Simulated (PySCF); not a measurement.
# C₆H₉BO₂: a tour of settings

Which settings matter for C₆H₉BO₂ (`CC#CB(O)OC1CC1`)?

Computed with PySCF 2.14.0, with density-fitted response routines of our own, on a single molecule in the gas phase. Atoms are numbered from 0 throughout.

## Step 1: Starting geometry

18 atoms, charge 0, multiplicity 1; geometry from: GFN2-xTB.

Bonds of the start (Å): C0–C1 1.45, C1–C2 1.20, C2–B3 1.53, B3–O4 1.35, B3–O5 1.36, O5–C6 1.39, C6–C7 1.50, C7–C8 1.50, C8–C6 1.50, C0–H9 1.09, C0–H10 1.09, C0–H11 1.09, O4–H12 0.96, C6–H13 1.09, C7–H14 1.08, C7–H15 1.08, C8–H16 1.08, C8–H17 1.08.

## Step 2: Spin-spin couplings: HCTH407/pcseg-1

Job settings and geometry (Å):

```
{"job": {"kind": "j", "xc": "HCTH407", "basis": "pcseg-1", "scf": {"guess": "sap", "level_shift": 0.3}}, "charge": 0, "multiplicity": 1}
C      3.539634     0.539028    -1.273170
C      2.406755    -0.099902    -0.642105
C      1.468238    -0.638960    -0.113266
B      0.259426    -1.317277     0.532245
O      0.431585    -2.489901     1.185928
O     -1.005245    -0.805794     0.490427
C     -1.345861     0.387221    -0.133174
C     -2.711551     0.940625     0.131837
C     -2.387262     0.355377    -1.213465
H      4.169851     1.005819    -0.516526
H      3.200360     1.302635    -1.973074
H      4.129245    -0.201492    -1.812974
H     -0.379656    -2.839978     1.554766
H     -0.512705     1.075322    -0.246371
H     -2.824796     2.009376     0.223031
H     -3.358094     0.368859     0.778548
H     -2.270140     1.017938    -2.056516
H     -2.818544    -0.602579    -1.457316
```

With the program's defaults for keys left out, this is: HCTH407/pcseg-1 indirect spin-spin coupling, non-relativistic, gas phase.

Run with:

```console
$ OMP_NUM_THREADS=1 python probes_run.py task.json out
```

The driver reads the jobs from task.json and runs them one after another.

Output:

```text
final grid: 149224 points
cycle   1  E = -407.9022777353  dE = -1.189e+00  |g| = 2.311e+00  |ddm| = 5.132e+00
cycle   2  E = -408.4184021699  dE = -5.161e-01  |g| = 1.878e+00  |ddm| = 3.393e+00
cycle   3  E = -409.1606405959  dE = -7.422e-01  |g| = 5.126e-01  |ddm| = 1.260e+00
cycle   4  E = -409.2258480644  dE = -6.521e-02  |g| = 1.704e-01  |ddm| = 3.888e-01
cycle   5  E = -409.2334047594  dE = -7.557e-03  |g| = 3.362e-02  |ddm| = 1.760e-01
cycle   6  E = -409.2337765147  dE = -3.718e-04  |g| = 1.154e-02  |ddm| = 6.672e-02
cycle   7  E = -409.2338198014  dE = -4.329e-05  |g| = 4.248e-03  |ddm| = 2.194e-02
cycle   8  E = -409.2338266593  dE = -6.858e-06  |g| = 1.504e-03  |ddm| = 9.355e-03
cycle   9  E = -409.2338278135  dE = -1.154e-06  |g| = 7.643e-04  |ddm| = 3.742e-03
cycle  10  E = -409.2338281156  dE = -3.021e-07  |g| = 2.739e-04  |ddm| = 1.698e-03
cycle  11  E = -409.2338281857  dE = -7.008e-08  |g| = 1.399e-04  |ddm| = 7.816e-04
cycle  12  E = -409.2338282063  dE = -2.067e-08  |g| = 7.600e-05  |ddm| = 4.013e-04
cycle  13  E = -409.2338282130  dE = -6.644e-09  |g| = 4.470e-05  |ddm| = 2.230e-04
cycle  14  E = -409.2338282151  dE = -2.122e-09  |g| = 2.496e-05  |ddm| = 1.199e-04
cycle  15  E = -409.2338282158  dE = -6.869e-10  |g| = 1.560e-05  |ddm| = 6.622e-05
level shift removed, Fock matrix diagonalised once more
converged SCF energy = -409.2338282158

Indirect spin-spin couplings (Hz)
  i      j    bonds     total        FC       PSO       DSO        SD
  0 C    3 B    3      1.182     1.066     0.115    -0.048     0.049
  0 C    9 H    1    136.468   134.993     0.898     0.577         -
  0 C   10 H    1    136.771   135.295     0.897     0.579         -
  0 C   11 H    1    136.862   135.399     0.888     0.575         -
  1 C    3 B    2     26.731    24.825     1.443    -0.081     0.544
  1 C    9 H    2    -11.492   -11.319     0.002    -0.175         -
  1 C   10 H    2    -11.353   -11.127    -0.048    -0.179         -
  1 C   11 H    2    -11.454   -11.259    -0.019    -0.177         -
  1 C   12 H    4      0.976     1.051     0.404    -0.479         -
  1 C   13 H    5     -0.170    -0.029    -0.384     0.243         -
  2 C    3 B    1    154.903   155.840    -1.526     0.390     0.200
  2 C    9 H    3      5.092     5.036     0.448    -0.392         -
  2 C   10 H    3      5.836     5.773     0.457    -0.394         -
  2 C   11 H    3      5.368     5.314     0.446    -0.392         -
  2 C   12 H    3      6.703     6.957     0.338    -0.593         -
  3 B    4 O    1    -26.091   -30.066     4.328    -0.153    -0.200
  3 B    5 O    1    -25.683   -29.457     4.183    -0.200    -0.209
  3 B    6 C    2      2.230     2.351    -0.108    -0.018     0.006
  3 B    7 C    3      2.952     2.949     0.059    -0.098     0.042
  3 B    8 C    3      0.314     0.358     0.018    -0.059    -0.002
  3 B    9 H    4     -1.139    -1.097     0.105    -0.157     0.011
  3 B   10 H    4     -1.685    -1.649     0.113    -0.158     0.010
  3 B   11 H    4     -1.365    -1.325     0.106    -0.155     0.010
  3 B   12 H    2     -4.673    -3.281    -0.473    -0.835    -0.083
  3 B   13 H    3      2.586     2.674    -0.306     0.228    -0.010
  3 B   14 H    4      0.258     0.376     0.250    -0.372     0.004
  3 B   15 H    4     -0.307    -0.240     0.232    -0.314     0.015
  3 B   16 H    4     -0.193    -0.070     0.160    -0.275    -0.008
  4 O    9 H    5     -0.280    -0.321    -0.024     0.064         -
  4 O   10 H    5     -0.956    -0.990    -0.066     0.099         -
  4 O   11 H    5     -0.804    -0.843    -0.010     0.050         -
  4 O   12 H    1    -76.953   -66.116   -10.444    -0.393         -
  5 O    9 H    5     -0.208    -0.245    -0.043     0.079         -
  5 O   10 H    5     -0.254    -0.298    -0.011     0.054         -
  5 O   11 H    5     -0.201    -0.227    -0.061     0.088         -
  5 O   12 H    3     -0.359    -0.834     0.606    -0.131         -
  5 O   13 H    2     -0.884    -0.495    -0.479     0.089         -
  5 O   14 H    3     -1.915    -2.028    -0.104     0.217         -
  5 O   15 H    3     -2.895    -2.754    -0.055    -0.086         -
  5 O   16 H    3     -0.770    -0.893    -0.099     0.222         -
  5 O   17 H    3     -3.198    -3.036    -0.086    -0.075         -
  6 C   10 H    6      0.315     0.312    -0.061     0.064         -
  6 C   12 H    4     -0.347    -0.192     0.139    -0.294         -
  6 C   13 H    1    169.742   168.833    -0.365     1.274         -
  6 C   14 H    2      0.775     0.722     0.260    -0.207         -
  6 C   15 H    2     -3.063    -3.050     0.184    -0.197         -
  6 C   16 H    2      0.513     0.450     0.260    -0.197         -
  6 C   17 H    2     -2.776    -2.768     0.182    -0.190         -
  7 C   13 H    2      0.284     0.347     0.207    -0.270         -
  7 C   14 H    1    154.767   153.371     0.563     0.833         -
  7 C   15 H    1    155.607   154.258     0.479     0.869         -
  7 C   16 H    2     -1.928    -2.045     0.468    -0.351         -
  7 C   17 H    2     -1.435    -1.516     0.397    -0.316         -
  8 C   13 H    2      0.736     0.797     0.189    -0.250         -
  8 C   14 H    2     -1.989    -2.111     0.474    -0.353         -
  8 C   15 H    2     -1.538    -1.622     0.399    -0.315         -
  8 C   16 H    1    153.637   152.236     0.561     0.840         -
  8 C   17 H    1    155.767   154.413     0.478     0.876         -
  9 H   10 H    2    -10.916   -10.337     2.319    -2.898         -
  9 H   11 H    2    -11.539   -10.965     2.317    -2.891         -
  9 H   12 H    6     -0.480    -0.113     0.630    -0.996         -
  9 H   15 H    8     -0.186     0.001     0.348    -0.534         -
  9 H   17 H    8     -0.208    -0.004     0.380    -0.584         -
 10 H   11 H    2    -10.598   -10.014     2.319    -2.904         -
 11 H   12 H    6     -0.165     0.194     0.615    -0.974         -
 11 H   13 H    7     -0.214    -0.071     0.190    -0.334         -
 11 H   14 H    8     -0.168    -0.001     0.329    -0.497         -
 11 H   15 H    8     -0.195     0.017     0.406    -0.618         -
 12 H   13 H    5     -0.557    -0.033     0.933    -1.456         -
 12 H   14 H    6     -0.264     0.016     0.530    -0.810         -
 12 H   16 H    6     -0.346    -0.017     0.629    -0.958         -
 13 H   14 H    3      4.483     4.448     0.192    -0.157         -
 13 H   15 H    3      1.210     2.106     1.763    -2.658         -
 13 H   16 H    3      4.298     4.235     0.142    -0.080         -
 13 H   17 H    3      1.290     2.165     1.735    -2.610         -
 14 H   15 H    2     -6.570    -5.873     2.292    -2.990         -
 14 H   16 H    3      7.241     7.279     0.434    -0.473         -
 14 H   17 H    3      4.279     5.152     1.905    -2.777         -
 15 H   16 H    3      4.388     5.263     1.906    -2.781         -
 15 H   17 H    3      7.841     7.787     0.272    -0.218         -
 16 H   17 H    2     -6.486    -5.797     2.272    -2.962         -
```

Wall time 63 s (1 thread of Intel Xeon Platinum 8259CL at 2.50GHz, shared host); peak memory 0.58 GiB.

The basis is not made for couplings: without tight functions at the nuclei these values are rough.

Couplings of 1 Hz or more over one to four bonds, nine at most for each number, with means over like pairs (isotopes 11B, 13C, 1H, 17O):

| pair | bonds | J (Hz) | Fermi contact (Hz) | dihedral (°) |
| --- | --- | --- | --- | --- |
| C6–H13 | 1 | 169.7 | 168.8 | – |
| C7–H15 | 1 | 155.7 | 154.3 | – |
| C2–B3 | 1 | 154.9 | 155.8 | – |
| C7–H14 | 1 | 154.2 | 152.8 | – |
| C0–H9 | 1 | 136.7 | 135.2 | – |
| O4–H12 | 1 | -77.0 | -66.1 | – |
| B3–O4 | 1 | -26.1 | -30.1 | – |
| B3–O5 | 1 | -25.7 | -29.5 | – |
| C1–B3 | 2 | 26.7 | 24.8 | – |
| C1–H9 | 2 | -11.4 | -11.2 | – |
| H9–H10 | 2 | -11.0 | -10.4 | – |
| H14–H15 | 2 | -6.5 | -5.8 | – |
| B3–H12 | 2 | -4.7 | -3.3 | – |
| C6–H15 | 2 | -2.9 | -2.9 | – |
| B3–C6 | 2 | 2.2 | 2.4 | – |
| C7–H16 | 2 | -2.0 | -2.1 | – |
| C7–H17 | 2 | -1.5 | -1.6 | – |
| H15–H17 | 3 | 7.8 | 7.8 | 0 |
| H14–H16 | 3 | 7.2 | 7.3 | 0 |
| C2–H12 | 3 | 6.7 | 7.0 | -180 |
| C2–H9 | 3 | 5.4 | 5.4 | – |
| H13–H14 | 3 | 4.4 | 4.3 | -1 |
| H14–H17 | 3 | 4.3 | 5.2 | -145 |
| O5–H15 | 3 | -3.0 | -2.9 | -1 |
| B3–H13 | 3 | 2.6 | 2.7 | -23 |
| B3–C7 | 3 | 1.6 | 1.7 | – |
| B3–H9 | 4 | -1.4 | -1.4 | – |

The spin-dipole term was solved for some atoms only; pairs without it lack that part.

The response was solved for the nuclei of B, H alone, so couplings that need other nuclei can be missing.

Quadrupole couplings from the field gradients of the same density:

| atom | isotope | eQq/h (MHz) | η |
| --- | --- | --- | --- |
| O5 | 17O | -9.234 | 0.14 |
| O4 | 17O | -8.349 | 0.21 |
| B3 | 11B | 2.433 | 0.38 |

## Step 3: J couplings: PBE0/6-31G

Same as in step 2 but for these lines:

```diff
@@ -1,2 +1,2 @@
-{"job": {"kind": "j", "xc": "HCTH407", "basis": "pcseg-1", "scf": {"guess": "sap", "level_shift": 0.3}}, "charge": 0, "multiplicity": 1}
+{"job": {"kind": "j", "xc": "PBE0", "basis": "6-31G"}, "charge": 0, "multiplicity": 1}
 C      3.539634     0.539028    -1.273170
```

Level: PBE0/6-31G indirect spin-spin coupling, non-relativistic, gas phase.

Output:

```text
coarse grid: 15360 points
cycle   1  E = -408.7026859421  dE =  1.565e+00  |g| = 8.212e-01  |ddm| = 4.248e+00
cycle   2  E = -408.5871180633  dE =  1.156e-01  |g| = 1.139e+00  |ddm| = 1.779e+00
cycle   3  E = -408.8413000623  dE = -2.542e-01  |g| = 1.517e-01  |ddm| = 1.090e+00
cycle   4  E = -408.8461767911  dE = -4.877e-03  |g| = 7.344e-02  |ddm| = 2.154e-01
cycle   5  E = -408.8474066684  dE = -1.230e-03  |g| = 2.405e-02  |ddm| = 8.949e-02
cycle   6  E = -408.8475518090  dE = -1.451e-04  |g| = 3.219e-03  |ddm| = 2.306e-02
cycle   7  E = -408.8475541296  dE = -2.321e-06  |g| = 1.176e-03  |ddm| = 4.321e-03
final grid: 149224 points
cycle   8  E = -408.7712626345  dE = -2.033e-05  |g| = 9.185e-03  |ddm| = 2.806e-02
cycle   9  E = -408.7712514355  dE =  1.120e-05  |g| = 1.199e-02  |ddm| = 1.914e-02
cycle  10  E = -408.7712824076  dE = -3.097e-05  |g| = 1.656e-03  |ddm| = 1.106e-02
cycle  11  E = -408.7712830189  dE = -6.113e-07  |g| = 5.067e-04  |ddm| = 1.977e-03
cycle  12  E = -408.7712830799  dE = -6.101e-08  |g| = 1.072e-04  |ddm| = 5.278e-04
cycle  13  E = -408.7712830824  dE = -2.539e-09  |g| = 3.520e-05  |ddm| = 1.528e-04
cycle  14  E = -408.7712830827  dE = -3.024e-10  |g| = 1.262e-05  |ddm| = 4.538e-05
converged SCF energy = -408.7712830827

Indirect spin-spin couplings (Hz)
  i      j    bonds     total        FC       PSO       DSO        SD
  0 C    3 B    3      1.260     1.167     0.099    -0.048     0.042
  0 C    9 H    1    151.926   150.085     1.179     0.663         -
  0 C   10 H    1    152.133   150.285     1.182     0.666         -
  0 C   11 H    1    152.390   150.561     1.168     0.661         -
  0 C   12 H    5     -0.259    -0.054     0.081    -0.286         -
  1 C    3 B    2     23.341    21.655     1.341    -0.079     0.424
  1 C    9 H    2    -15.547   -15.349    -0.036    -0.162         -
  1 C   10 H    2    -15.196   -14.939    -0.091    -0.166         -
  1 C   11 H    2    -15.434   -15.213    -0.057    -0.164         -
  1 C   12 H    4      1.396     1.642     0.220    -0.466         -
  2 C    3 B    1    150.265   150.905    -1.166     0.384     0.141
  2 C    9 H    3      7.218     7.258     0.340    -0.379         -
  2 C   10 H    3      7.975     8.011     0.345    -0.381         -
  2 C   11 H    3      7.407     7.449     0.337    -0.379         -
  2 C   12 H    3      8.128     8.566     0.140    -0.578         -
  2 C   13 H    4      0.246    -0.152    -0.101     0.499         -
  3 B    4 O    1    -18.482   -22.431     4.283    -0.171    -0.164
  3 B    5 O    1    -17.463   -21.208     4.099    -0.216    -0.138
  3 B    6 C    2      2.477     2.623    -0.135    -0.014     0.002
  3 B    7 C    3      3.031     3.067     0.020    -0.096     0.040
  3 B    8 C    3      0.087     0.147    -0.003    -0.058     0.001
  3 B    9 H    4     -1.785    -1.708     0.069    -0.157     0.010
  3 B   10 H    4     -2.292    -2.222     0.076    -0.158     0.012
  3 B   11 H    4     -1.990    -1.916     0.070    -0.155     0.011
  3 B   12 H    2     -3.995    -2.369    -0.856    -0.749    -0.022
  3 B   13 H    3      2.739     2.754    -0.250     0.236    -0.001
  3 B   15 H    4     -0.518    -0.328     0.106    -0.310     0.014
  3 B   16 H    4     -0.328    -0.128     0.076    -0.270    -0.006
  4 O    9 H    5     -0.445    -0.501    -0.009     0.065         -
  4 O   10 H    5     -1.240    -1.299    -0.040     0.099         -
  4 O   11 H    5     -1.055    -1.106    -0.000     0.051         -
  4 O   12 H    1    -71.218   -60.773    -9.870    -0.576         -
  5 O    9 H    5     -0.297    -0.368    -0.004     0.075         -
  5 O   10 H    5     -0.353    -0.428     0.025     0.050         -
  5 O   11 H    5     -0.282    -0.345    -0.021     0.084         -
  5 O   12 H    3     -0.309    -0.804     0.626    -0.131         -
  5 O   13 H    2     -1.113    -0.821    -0.350     0.059         -
  5 O   14 H    3     -2.099    -2.219    -0.091     0.211         -
  5 O   15 H    3     -3.327    -3.117    -0.127    -0.082         -
  5 O   16 H    3     -0.854    -1.002    -0.067     0.214         -
  5 O   17 H    3     -3.686    -3.485    -0.125    -0.076         -
  6 C   10 H    6      0.418     0.402    -0.047     0.063         -
  6 C   11 H    6      0.189     0.262     0.020    -0.093         -
  6 C   12 H    4     -0.440    -0.168     0.014    -0.286         -
  6 C   13 H    1    186.328   184.833     0.158     1.337         -
  6 C   14 H    2     -2.218    -2.175     0.146    -0.190         -
  6 C   15 H    2     -5.220    -5.162     0.117    -0.176         -
  6 C   16 H    2     -2.229    -2.195     0.146    -0.180         -
  6 C   17 H    2     -4.855    -4.798     0.113    -0.170         -
  7 C   13 H    2     -1.721    -1.599     0.125    -0.248         -
  7 C   14 H    1    168.098   166.289     0.902     0.907         -
  7 C   15 H    1    171.565   169.805     0.820     0.941         -
  7 C   16 H    2     -4.475    -4.470     0.324    -0.330         -
  7 C   17 H    2     -4.054    -4.021     0.262    -0.295         -
  8 C   12 H    5     -0.157    -0.065     0.048    -0.140         -
  8 C   13 H    2     -1.355    -1.243     0.116    -0.228         -
  8 C   14 H    2     -4.498    -4.495     0.328    -0.331         -
  8 C   15 H    2     -4.127    -4.095     0.262    -0.294         -
  8 C   16 H    1    167.599   165.791     0.894     0.914         -
  8 C   17 H    1    171.514   169.741     0.824     0.948         -
  9 H   10 H    2    -23.245   -21.771     1.248    -2.722         -
  9 H   11 H    2    -24.007   -22.540     1.248    -2.716         -
  9 H   12 H    6     -0.840    -0.126     0.260    -0.974         -
  9 H   14 H    8     -0.168     0.009     0.097    -0.274         -
  9 H   15 H    8     -0.331     0.001     0.195    -0.528         -
  9 H   16 H    8     -0.187     0.025     0.115    -0.328         -
  9 H   17 H    8     -0.369    -0.005     0.211    -0.575         -
 10 H   11 H    2    -22.832   -21.348     1.244    -2.728         -
 10 H   12 H    6     -0.219     0.515     0.297    -1.031         -
 10 H   13 H    7      0.391    -0.033    -0.384     0.807         -
 10 H   15 H    8     -0.259     0.046     0.187    -0.491         -
 10 H   16 H    8      0.170     0.012    -0.145     0.304         -
 10 H   17 H    8     -0.169     0.011     0.078    -0.258         -
 11 H   12 H    6     -0.417     0.289     0.246    -0.953         -
 11 H   13 H    7     -0.313    -0.070     0.088    -0.331         -
 11 H   14 H    8     -0.304    -0.003     0.188    -0.490         -
 11 H   15 H    8     -0.354     0.026     0.231    -0.611         -
 11 H   17 H    8     -0.247     0.008     0.127    -0.383         -
 12 H   13 H    5     -1.048    -0.040     0.409    -1.417         -
 12 H   14 H    6     -0.489     0.024     0.284    -0.797         -
 12 H   16 H    6     -0.624    -0.013     0.329    -0.940         -
 13 H   14 H    3      6.984     7.042     0.054    -0.111         -
 13 H   15 H    3      1.592     3.203     0.982    -2.593         -
 13 H   16 H    3      6.874     6.887     0.023    -0.035         -
 13 H   17 H    3      1.414     2.988     0.972    -2.546         -
 14 H   15 H    2    -13.826   -12.238     1.240    -2.828         -
 14 H   16 H    3     10.696    10.931     0.192    -0.427         -
 14 H   17 H    3      5.474     7.136     1.054    -2.715         -
 15 H   16 H    3      5.660     7.327     1.053    -2.719         -
 15 H   17 H    3     11.724    11.798     0.101    -0.175         -
 16 H   17 H    2    -13.673   -12.091     1.218    -2.800         -
```

Run time: 24 s. Hardware: 1 thread of Intel Xeon Platinum 8259CL at 2.50GHz, shared host; peak memory 0.68 GiB.

This basis has no tight s functions, so the Fermi-contact terms are rough.

In short: J(C6,H13) 186.3 Hz, J(C7,H15) 171.5 Hz, J(C7,H14) 167.8 Hz (means over like pairs).

(Continued in part 2 of 2.)
